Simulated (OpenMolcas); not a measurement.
# Fe³⁺ among point charges: CASSCF and CASPT2 levels and susceptibility, part 2 of 2

Aim: the splitting of the states of Fe³⁺ in the field of 6 point charges, its lowest levels with spin-orbit coupling and its magnetic susceptibility.

OpenMolcas 26.06; ANO-RCC-VDZP, DKH2, active space 5 electrons in 5 orbitals (3d), orbitals: per spin and parity. Surroundings: 6 point charges of -0.8 e arranged as a tetragonal octahedron (D4h), 1.73 Å from the ion, with the axial distance 1.505 Å.

## (7) CASPT2: IPEA 0.25, imaginary shift 0.1 (closed shells correlated: 3s 3p)

The input, a.inp:

```
>>> COPY JOB001 $Project.JobIph
&CASPT2
Multistate=1 1
Frozen=2 3
IPEA=0.25
Imaginary=0.1
MaxIter=60
WThr=0.0 0.3 0.05
PrWF=0.5
NoMix
>>> COPY JOB002 $Project.JobIph
&CASPT2
Multistate=24 1 2 3 4 5 6 7 8 9 10 11 12 13 14 15 16 17 18 19 20 21 22
23 24
NoMult
Frozen=2 3
IPEA=0.25
Imaginary=0.1
MaxIter=60
WThr=0.0 0.3 0.05
PrWF=0.5
NoMix
>>> COPY JOB003 $Project.JobIph
&CASPT2
Multistate=75 1 2 3 4 5 6 7 8 9 10 11 12 13 14 15 16 17 18 19 20 21 22
23 24 25 26 27 28 29 30 31 32 33 34 35 36 37 38 39 40 41 42 43 44 45 46
47 48 49 50 51 52 53 54 55 56 57 58 59 60 61 62 63 64 65 66 67 68 69 70
71 72 73 74 75
NoMult
Frozen=2 3
IPEA=0.25
Imaginary=0.1
MaxIter=60
WThr=0.0 0.3 0.05
PrWF=0.5
NoMix
```

Standard output:

```text
Orbital specifications:
      -----------------------

      Symmetry species                           1   2
                                                ag  au
      Frozen orbitals                            2   3
      Inactive orbitals                          1   3
      Active orbitals                            5   0
      Secondary orbitals                         7  13
      Deleted orbitals                           0   0
      Number of basis functions                 15  19
Type of calculation                        SS-CASPT2
      Fock operator                              state-specific
      IPEA shift                                 0.25
      Real shift                                 0.00
      Imaginary shift                            0.10
      The input orbitals will be transformed to quasi-canonical
Reference energy:       -1274.1062637492
      E2 (Non-variational):      -0.2641553447
      Shift correction:          -0.0000754013
      E2 (Variational):          -0.2642307460
      Total energy:           -1274.3704944952
      Residual norm:              0.0000000704
      Reference weight:           0.96097
      Contributions to the CASPT2 correlation energy
      Active & Virtual Only:         -0.0522958770
      One Inactive Excited:          -0.1359867294
      Two Inactive Excited:          -0.0758727383
::    CASPT2 Root  1     Total energy:  -1274.37049450
Orbital specifications:
      -----------------------

      Symmetry species                           1   2
                                                ag  au
      Frozen orbitals                            2   3
      Inactive orbitals                          1   3
      Active orbitals                            5   0
      Secondary orbitals                         7  13
      Deleted orbitals                           0   0
      Number of basis functions                 15  19
Type of calculation                        SS-CASPT2
      Fock operator                              state-specific
      IPEA shift                                 0.25
      Real shift                                 0.00
      Imaginary shift                            0.10
      The input orbitals will be transformed to quasi-canonical
Reference energy:       -1273.9446378058
      E2 (Non-variational):      -0.2755242359
      Shift correction:          -0.0000862339
      E2 (Variational):          -0.2756104697
      Total energy:           -1274.2202482755
      Residual norm:              0.0000005637
      Reference weight:           0.95858
      Contributions to the CASPT2 correlation energy
      Active & Virtual Only:         -0.0571343091
      One Inactive Excited:          -0.1404748822
      Two Inactive Excited:          -0.0779150446
Reference energy:       -1273.9446378058
      E2 (Non-variational):      -0.2755242303
      Shift correction:          -0.0000862338
      E2 (Variational):          -0.2756104641
      Total energy:           -1274.2202482699
      Residual norm:              0.0000005637
      Reference weight:           0.95858
      Contributions to the CASPT2 correlation energy
      Active & Virtual Only:         -0.0571343026
      One Inactive Excited:          -0.1404748811
      Two Inactive Excited:          -0.0779150466
::    CASPT2 Root  1     Total energy:  -1274.22024828
::    CASPT2 Root  2     Total energy:  -1274.22024827
::    CASPT2 Root  3     Total energy:  -1274.21744952
::    CASPT2 Root  4     Total energy:  -1274.21752572
::    CASPT2 Root  5     Total energy:  -1274.21434261
::    CASPT2 Root  6     Total energy:  -1274.21434261
::    CASPT2 Root  7     Total energy:  -1274.21381255
::    CASPT2 Root  8     Total energy:  -1274.21328239
::    CASPT2 Root  9     Total energy:  -1274.21153419
::    CASPT2 Root 10     Total energy:  -1274.18905524
::    CASPT2 Root 11     Total energy:  -1274.18905523
::    CASPT2 Root 12     Total energy:  -1274.18872566
::    CASPT2 Root 13     Total energy:  -1274.18735803
::    CASPT2 Root 14     Total energy:  -1274.18217087
::    CASPT2 Root 15     Total energy:  -1274.18086958
::    CASPT2 Root 16     Total energy:  -1274.17737369
::    CASPT2 Root 17     Total energy:  -1274.17737369
::    CASPT2 Root 18     Total energy:  -1274.11434199
::    CASPT2 Root 19     Total energy:  -1274.11381938
::    CASPT2 Root 20     Total energy:  -1274.11381938
::    CASPT2 Root 21     Total energy:  -1274.10967917
::    CASPT2 Root 22     Total energy:  -1274.10967917
::    CASPT2 Root 23     Total energy:  -1274.10445183
::    CASPT2 Root 24     Total energy:  -1274.09710321
Orbital specifications:
      -----------------------

      Symmetry species                           1   2
                                                ag  au
      Frozen orbitals                            2   3
      Inactive orbitals                          1   3
      Active orbitals                            5   0
      Secondary orbitals                         7  13
      Deleted orbitals                           0   0
      Number of basis functions                 15  19
Type of calculation                        SS-CASPT2
      Fock operator                              state-specific
      IPEA shift                                 0.25
      Real shift                                 0.00
      Imaginary shift                            0.10
      The input orbitals will be transformed to quasi-canonical
Reference energy:       -1273.8744040123
      E2 (Non-variational):      -0.2763608529
      Shift correction:          -0.0000901055
      E2 (Variational):          -0.2764509585
      Total energy:           -1274.1508549707
      Residual norm:              0.0000003015
      Reference weight:           0.95806
      Contributions to the CASPT2 correlation energy
      Active & Virtual Only:         -0.0555449013
      One Inactive Excited:          -0.1495724254
      Two Inactive Excited:          -0.0712435262
Reference energy:       -1273.8744040123
      E2 (Non-variational):      -0.2763608520
      Shift correction:          -0.0000901055
      E2 (Variational):          -0.2764509575
      Total energy:           -1274.1508549698
      Residual norm:              0.0000003015
      Reference weight:           0.95806
      Contributions to the CASPT2 correlation energy
      Active & Virtual Only:         -0.0555449005
      One Inactive Excited:          -0.1495724253
      Two Inactive Excited:          -0.0712435262
::    CASPT2 Root  1     Total energy:  -1274.15085497
::    CASPT2 Root  2     Total energy:  -1274.15085497
::    CASPT2 Root  3     Total energy:  -1274.14856701
::    CASPT2 Root  4     Total energy:  -1274.14743965
::    CASPT2 Root  5     Total energy:  -1274.14587497
::    CASPT2 Root  6     Total energy:  -1274.14587497
::    CASPT2 Root  7     Total energy:  -1274.14491508
::    CASPT2 Root  8     Total energy:  -1274.14491508
::    CASPT2 Root  9     Total energy:  -1274.14408522
::    CASPT2 Root 10     Total energy:  -1274.14310604
::    CASPT2 Root 11     Total energy:  -1274.14460956
::    CASPT2 Root 12     Total energy:  -1274.14246329
::    CASPT2 Root 13     Total energy:  -1274.14007614
::    CASPT2 Root 14     Total energy:  -1274.13747114
::    CASPT2 Root 15     Total energy:  -1274.13747114
::    CASPT2 Root 16     Total energy:  -1274.13364071
::    CASPT2 Root 17     Total energy:  -1274.13129410
::    CASPT2 Root 18     Total energy:  -1274.12898468
::    CASPT2 Root 19     Total energy:  -1274.12530572
::    CASPT2 Root 20     Total energy:  -1274.12002162
::    CASPT2 Root 21     Total energy:  -1274.12002162
::    CASPT2 Root 22     Total energy:  -1274.11764086
::    CASPT2 Root 23     Total energy:  -1274.11265864
::    CASPT2 Root 24     Total energy:  -1274.11225661
::    CASPT2 Root 25     Total energy:  -1274.11225661
::    CASPT2 Root 26     Total energy:  -1274.10461204
::    CASPT2 Root 27     Total energy:  -1274.10299317
::    CASPT2 Root 28     Total energy:  -1274.09857242
::    CASPT2 Root 29     Total energy:  -1274.09857242
::    CASPT2 Root 30     Total energy:  -1274.09556341
```

Time for this run: 6.3 s (1 thread, shared host).

SS-CASPT2: lowest energy less the reference's lowest, -0.2642 hartree; reference weights 0.949 to 0.961.

Spin-free states, with their symmetry labels:

```
state  degeneracy  E (cm-1)  free-ion L (%)
  6A1           1         0         S (100)
   4E           2     32975          G (81)
  4B2           1     33573          G (96)
  4A2           1     33589          G (87)
   4E           2     34271          G (99)
  4B1           1     34388          G (99)
  4A1           1     34504         G (100)
  4A1           1     34888         G (100)
   4E           2     39821          P (56)
  4A2           1     39894          P (87)
  4B2           1     40194          D (92)
  4B1           1     41332          D (97)
  4A1           1     41618         D (100)
   4E           2     42385          D (70)
   2E           2     48205          I (82)
  2B2           1     48707          I (85)
  2B1           1     48955          I (89)
   2E           2     49298          I (90)
   2E           2     49509          I (93)
  2B2           1     49576          I (97)
  2A2           1     49691          I (94)
  2A1           1     49906          I (97)
  2B1           1     50047          I (99)
  2A1           1     50571         I (100)
```

With spin-orbit coupling:

| E (cm-1) | Degeneracy | Label | 2S+1 | g |
| --- | --- | --- | --- | --- |
| 0 | 2 | E3/2 | 6 | 0.00 0.00 10.01 |
| 0 | 2 | E3/2 | 6 | 0.00 0.00 6.01 |
| 0 | 2 | E1/2 | 6 | 2.00 6.01 6.01 |
| 32880 | 2 | E3/2 | 4 | 0.24 0.24 7.81 |
| 32920 | 2 | E3/2 | 4 | 0.44 0.44 3.81 |
| 32980 | 2 | E1/2 | 4 | 0.14 0.80 0.80 |
| 33060 | 2 | E1/2 | 4 | 0.76 0.76 4.16 |
| 33550 | 2 | E3/2 | 4 | 0.71 2.40 2.40 |
| 33560 | 2 | E1/2 | 4 | 0.11 0.11 6.43 |
| 33570 | 2 | E3/2 | 4 | 0.86 0.86 4.12 |
| 33590 | 2 | E1/2 | 4 | 1.51 3.79 3.79 |
| 34260 | 2 | E3/2 | 4 | 0.86 2.10 2.10 |
| 34270 | 2 | E1/2 | 4 | 2.02 2.02 10.02 |
| 34270 | 2 | E3/2 | 4 | 3.11 3.17 3.17 |
| 34280 | 2 | E1/2 | 4 | 2.29 2.29 5.97 |
| 34390 | 2 | E3/2 | 4 | 1.69 4.54 4.54 |
| 34400 | 2 | E1/2 | 4 | 0.01 0.01 5.21 |
| 34490 | 2 | E3/2 | 4 | 0.00 0.00 6.30 |
| 34510 | 2 | E1/2 | 4 | 2.09 4.19 4.19 |
| 34880 | 2 | E1/2 | 4 | 1.99 3.94 3.94 |
| 34890 | 2 | E3/2 | 4 | 0.00 0.00 5.96 |
| 39190 | 2 | E3/2 | 4 | 1.86 1.86 6.37 |
| 39410 | 2 | E3/2 | 4 | 1.61 1.61 2.59 |
| 39560 | 2 | E1/2 | 4 | 0.71 1.74 1.74 |

Powder χT (cm³ K/mol): 4.38 at 2 K, 4.39 at 5 K, 4.39 at 10 K, 4.39 at 20 K, 4.39 at 50 K, 4.39 at 100 K, 4.39 at 150 K, 4.39 at 200 K, 4.39 at 250 K, 4.39 at 300 K.

## (8) The methods side by side

A. CASSCF
B. SS-CASPT2, IPEA 0.25, imaginary shift 0.1 (closed shells correlated: 3s 3p)

```
method  ground state  first gap with spin-orbit (cm-1)  χT at 300 K
     A           6A1                               0.2         4.39
     B           6A1                               0.2         4.39
```

## (9) Summary of results

This closing draws on all 2 parts.

```
                 quantity                                                                        value
                   method  SS-CASPT2, IPEA 0.25, imaginary shift 0.1 (closed shells correlated: 3s 3p)
   spin-free ground state                                              6A1, 1-fold in its orbital part
             lowest level                                           2-fold E3/2, g = 0.00, 0.00, 10.01
               next level                                                                     0.2 cm⁻¹
              χT at 300 K                                                               4.39 cm³ K/mol
effective moment at 300 K                                                                      5.92 μB
```

Cost by method:

```csv
method,time of its own steps,time with the reference
A. CASSCF,21 s,21 s
"B. SS-CASPT2, IPEA 0.25, imaginary shift 0.1, +3s 3p",6.3 s,27 s
```

Times are of one thread on a shared host.

**Reading.** The spin-free ground state (6A1) comes to 100 % from free-ion S terms and keeps the highest spin of the shell. χT at 300 K is 4.39, against 4.39 cm³ K/mol for the spin alone, as a half-filled shell (L = 0) has no orbital moment. An active space of the d shell alone favours high spin; real ions in strong fields can be low spin. The field of point charges can differ much from that of real complexes. With metal d orbitals alone active, the gaps between spin states are rough; where two lie within a few thousand cm-1, their order is open. Point charges carry no covalency, so the field is a model and not that of real ligands.

Time and hardware: of two timed runs behind this, the shorter took 6.3 s of wall time and the longer 21 s, on one thread (processor not recorded). Launch command: `OMP_NUM_THREADS=1 MOLCAS_MEM=1689 MOLCAS_PROJECT=a pymolcas a.inp > a.log`.
